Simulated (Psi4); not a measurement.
**doublet [BHOF2]+ at 6 levels**

We compute a comparison of 6 runs (U-revPBE/def2-SVPD, U-wB97X/def2-SVPD, UB3LYP/def2-SVPD, UCAM-B3LYP/def2-SVPD, UM06-L/def2-SVPD, UPBE0/def2-SVPD) of doublet [BHOF2]+. 

The results are computed with Psi4 1.11.

1 further run of the same task is left out (it didn't finish).

## Step 1: The molecule

[BHOF2]+: 5 atoms, total charge +1, spin state doublet. SMILES of the parent species: `OB(F)F`. Geometry: relaxed at PBE0-D4/def2-TZVP. That shape belongs to the parent species and isn't relaxed for this state.

Bond lengths: O1–B2 1.345 Å, B2–F3 1.317 Å, B2–F4 1.327 Å, O1–H5 0.960 Å. Angles: O1–B2–F3 119.5°, O1–B2–F4 122.2°, F3–B2–F4 118.3°, B2–O1–H5 113.5°.

## Step 2: The energy at U-revPBE/def2-SVPD (run 1)

calc.dat reads:

```
memory 2200 MB

molecule m {
  1 2
  O      0.07300012     1.89114342     0.32939816
  B      0.19985743    -0.64715561     0.25928932
  F      1.38144649    -1.86493292     2.08002155
  F     -0.83059132    -1.98785960    -1.59366273
  H     -0.82371272     2.60880471    -1.07502740
  units au
  symmetry c1
  no_reorient
  no_com
}

set globals {
  basis                def2-SVPD
  reference            uks
  puream               true
  e_convergence        1e-09
  d_convergence        1e-08
  scf_type             pk
  dft_radial_points    99
  dft_spherical_points 590
  maxiter              100
}

E, wfn = energy('revpbe', return_wfn=True)
oeprop(wfn, 'DIPOLE', 'MAYER_INDICES', 'WIBERG_LOWDIN_INDICES')
```

On the command line:

```console
psi4 -n 1 calc.dat calc.out
```

calc.out:

```text
[...]
  Running in c1 symmetry.
[...]
  Nuclear repulsion =  112.725598750141998
[...]
  Multiplicity = 2
[...]
  Nalpha       = 16
  Nbeta        = 15
[...]
    Number of basis functions: 97
[...]
   @UKS iter   1:  -299.52856786854659    2.70894e-01   7.09663e-03 ADIIS/DIIS
[...]
   @UKS iter  47:  -299.73683374101626   -1.53477e-12   4.88644e-09 DIIS
[...]
   @S^2 Observed:                7.536266511E-01
[...]
  @UKS Final Energy:  -299.73683374101626
   => Energetics <=
    Nuclear Repulsion Energy =            112.7255987501419980
    One-Electron Energy =                -629.0156348918998219
    Two-Electron Energy =                 250.0331298637806015
    DFT Exchange-Correlation Energy =     -33.4799274630390258
    Empirical Dispersion Energy =           0.0000000000000000
    VV10 Nonlocal Energy =                  0.0000000000000000
    Total Energy =                       -299.7368337410162553
[...]
 Multipole Moments:
 ------------------------------------------------------------------------------------
     Multipole            Electronic (a.u.)      Nuclear  (a.u.)        Total (a.u.)
 ------------------------------------------------------------------------------------
 L = 1.  Multiply by 2.5417464519 to convert [e a0] to [Debye]
 Dipole X            :         -5.9692826            5.7172719           -0.2520107
 Dipole Y            :         20.7488467          -20.1729587            0.5758880
 Dipole Z            :         -7.5103713            7.2338339           -0.2765375
 Magnitude           :                                                    0.6867528
[...]
```

It took 77 s on 1 thread of Intel Xeon Platinum 8259CL at 2.50GHz (Skylake/Cascade Lake), shared host; peak memory 1.1 GiB.

## Step 3: The energy at U-wB97X/def2-SVPD (run 2)

bf2ho.xyz reads:

```xyz
5
BF2HO
O      0.038630     1.000750     0.174310
B      0.105760    -0.342460     0.137210
F      0.731030    -0.986880     1.100700
F     -0.439530    -1.051930    -0.843330
H     -0.435890     1.380520    -0.568880
```

bf2ho.py reads:

```python
import psi4

psi4.set_memory('2200 MB')
psi4.set_num_threads(1)
psi4.core.set_output_file('psi4.out', False)

with open('bf2ho.xyz') as f:
    atoms = ''.join(f.readlines()[2:])
geom = psi4.geometry('1 2\n' + atoms + 'symmetry c1\nno_reorient\nno_com')

psi4.set_options({
    'basis': 'def2-SVPD',
    'reference': 'uks',
    'puream': True,
    'e_convergence': 1e-09,
    'd_convergence': 1e-08,
    'scf_type': 'pk',
    'dft_radial_points': 99,
    'dft_spherical_points': 590,
    'maxiter': 100,
})

E, wfn = psi4.energy("wb97x", molecule=geom, return_wfn=True)
psi4.oeprop(wfn, "DIPOLE", "QUADRUPOLE", "WIBERG_LOWDIN_INDICES", title="WB97X")
print(f'wb97x energy: {E:.10f} Eh')
for k, v in sorted(psi4.core.scalar_variables().items()):
    print(f'{k:45s} {v:18.10f}')
```

On the command line:

```console
python bf2ho.py
```

psi4.out:

```text
[...]
  Running in c1 symmetry.
[...]
  Nuclear repulsion =  112.725598717264262
[...]
  Multiplicity = 2
[...]
  Nalpha       = 16
  Nbeta        = 15
[...]
    Number of basis functions: 97
[...]
   @UKS iter   1:  -299.64130037101449   -1.19781e-01   4.60918e-03 ADIIS/DIIS
[...]
   @UKS iter  25:  -299.72518522256104   -1.74509e-11   6.20847e-09 DIIS
[...]
   @S^2 Observed:                7.573142315E-01
[...]
  @UKS Final Energy:  -299.72518522256104
   => Energetics <=
    Nuclear Repulsion Energy =            112.7255987172642619
    One-Electron Energy =                -629.0334636156926535
    Two-Electron Energy =                 240.8050871479288730
    DFT Exchange-Correlation Energy =     -24.2224074720614588
    Empirical Dispersion Energy =           0.0000000000000000
    VV10 Nonlocal Energy =                  0.0000000000000000
    Total Energy =                       -299.7251852225609809
[...]
 Multipole Moments:
 ------------------------------------------------------------------------------------
     Multipole            Electronic (a.u.)      Nuclear  (a.u.)        Total (a.u.)
 ------------------------------------------------------------------------------------
 L = 1.  Multiply by 2.5417464519 to convert [e a0] to [Debye]
 Dipole X            :         -6.0724727            5.7172719           -0.3552008
 Dipole Y            :         21.0380070          -20.1729587            0.8650483
 Dipole Z            :         -7.7260962            7.2338338           -0.4922624
 Magnitude           :                                                    1.0567869
 L = 2.  Multiply by 1.3450342976 to convert [e a0^2] to [Debye ang]
 Quadrupole XX       :        -37.4698381           24.3053369          -13.1645012
 Quadrupole XY       :          9.3425474          -10.0180252           -0.6754778
[...]
```

Standard output:

```text
wb97x energy: -299.7251852226 Eh
CURRENT ENERGY                                   -299.7251852226
CURRENT REFERENCE ENERGY                         -299.7251852226
DD SOLVATION ENERGY                                 0.0000000000
DFT FUNCTIONAL TOTAL ENERGY                      -299.7251852226
DFT TOTAL ENERGY                                 -299.7251852226
DFT VV10 ENERGY                                     0.0000000000
DFT XC ENERGY                                     -24.2224074721
GRID ELECTRONS ALPHA                               16.0000002222
GRID ELECTRONS BETA                                15.0000001880
GRID ELECTRONS TOTAL                               31.0000004102
NUCLEAR REPULSION ENERGY                          112.7255987173
ONE-ELECTRON ENERGY                              -629.0334636157
PCM POLARIZATION ENERGY                             0.0000000000
PE ENERGY                                           0.0000000000
SCF ITERATION ENERGY                             -299.7251852226
SCF ITERATIONS                                     25.0000000000
SCF TOTAL ENERGY                                 -299.7251852226
TWO-ELECTRON ENERGY                               240.8050871479
XC GRID RADIAL POINTS                              99.0000000000
XC GRID SPHERICAL POINTS                          590.0000000000
XC GRID TOTAL POINTS                           283253.0000000000
```

It took 57 s on 1 thread of Intel Xeon Platinum 8259CL at 2.50GHz (Skylake/Cascade Lake), shared host; peak memory 1.2 GiB.

Runs 3 to 5 aren't shown in full; the table further down has their settings and results.

## Step 4: A single-point energy at UPBE0/def2-SVPD (run 6)

calc.py reads:

```python
import psi4

psi4.set_memory('2200 MB')
psi4.set_num_threads(1)
psi4.set_output_file('bf2ho.out', False)

mol = psi4.geometry("""
1 2
O      0.07300012     1.89114342     0.32939816
B      0.19985743    -0.64715561     0.25928932
F      1.38144649    -1.86493292     2.08002155
F     -0.83059132    -1.98785960    -1.59366273
H     -0.82371272     2.60880471    -1.07502740
units bohr
symmetry c1
no_reorient
no_com
""")

psi4.set_options({
    'reference': 'uks',
    'puream': True,
    'e_convergence': 1e-09,
    'd_convergence': 1e-08,
    'scf_type': 'pk',
    'dft_radial_points': 99,
    'dft_spherical_points': 590,
    'maxiter': 100,
})

result, w = psi4.energy("pbe0/def2-SVPD", return_wfn=True)
psi4.oeprop(w, "MULLIKEN_CHARGES", "WIBERG_LOWDIN_INDICES", "QUADRUPOLE")
print(f'total energy {result:.8f} hartree = {result * 27.211386:.5f} eV')
```

On the command line:

```console
python calc.py
```

bf2ho.out:

```text
[...]
  Running in c1 symmetry.
[...]
  Nuclear repulsion =  112.725598750141998
[...]
  Multiplicity = 2
[...]
  Nalpha       = 16
  Nbeta        = 15
[...]
    Number of basis functions: 97
[...]
   @UKS iter   1:  -299.38405871135927    8.51036e-02   5.55674e-03 ADIIS/DIIS
[...]
   @UKS iter  19:  -299.50152514463707   -8.46967e-12   4.33229e-09 DIIS
[...]
   @S^2 Observed:                7.568727950E-01
[...]
  @UKS Final Energy:  -299.50152514463707
   => Energetics <=
    Nuclear Repulsion Energy =            112.7255987501419980
    One-Electron Energy =                -628.9895440599418635
    Two-Electron Energy =                 241.9774942633418959
    DFT Exchange-Correlation Energy =     -25.2150740981790626
    Empirical Dispersion Energy =           0.0000000000000000
    VV10 Nonlocal Energy =                  0.0000000000000000
    Total Energy =                       -299.5015251446370144
[...]
 Multipole Moments:
 ------------------------------------------------------------------------------------
     Multipole            Electronic (a.u.)      Nuclear  (a.u.)        Total (a.u.)
 ------------------------------------------------------------------------------------
 L = 1.  Multiply by 2.5417464519 to convert [e a0] to [Debye]
 Dipole X            :         -6.0449781            5.7172719           -0.3277062
 Dipole Y            :         20.8121985          -20.1729587            0.6392398
 Dipole Z            :         -7.7055146            7.2338339           -0.4716807
 Magnitude           :                                                    0.8593611
 L = 2.  Multiply by 1.3450342976 to convert [e a0^2] to [Debye ang]
 Quadrupole XX       :        -37.3578036           24.3053369          -13.0524668
 Quadrupole XY       :          9.2542734          -10.0180253           -0.7637519
[...]
```

On the terminal:

```text
total energy -299.50152514 hartree = -8149.85161 eV
```

It took 37 s on 1 thread of Intel Xeon Platinum 8259CL at 2.50GHz (Skylake/Cascade Lake), shared host; peak memory 1.1 GiB.

## Step 5: The series

| run | level | task | energy (Eh) | HOMO energy (eV) | LUMO energy (eV) | ⟨S²⟩ | wall time |
| --- | --- | --- | --- | --- | --- | --- | --- |
| 1 | U-revPBE/def2-SVPD | energy | -299.736834 | -17.69 | -17.59 | 0.754 | 77 s |
| 2 | U-wB97X/def2-SVPD | energy | -299.725185 | -21.84 | -15.24 | 0.757 | 57 s |
| 3 | UB3LYP/def2-SVPD | energy | -299.811761 | -19.37 | -17.49 | 0.756 | 35 s |
| 4 | UCAM-B3LYP/def2-SVPD | gradient | -299.717413 | -20.93 | -16.28 | 0.757 | 68 s |
| 5 | UM06-L/def2-SVPD | gradient | -299.778412 | -18.12 | -17.89 | 0.755 | 1.7 min |
| 6 | UPBE0/def2-SVPD | energy | -299.501525 | -19.52 | -17.26 | 0.757 | 37 s |

## Step 6: Results

| quantity | value |
| --- | --- |
| run 6: total energy | -299.50153 Eh |
| run 6: HOMO energy (highest over α and β) | -19.52 eV |
| run 6: LUMO energy (lowest over α and β) | -17.26 eV |
| run 6: ⟨S²⟩ | 0.757 |

What this shows: Totals of different functionals can't be ranked against each other. All runs together took 6.3 min, the longest 1.7 min.
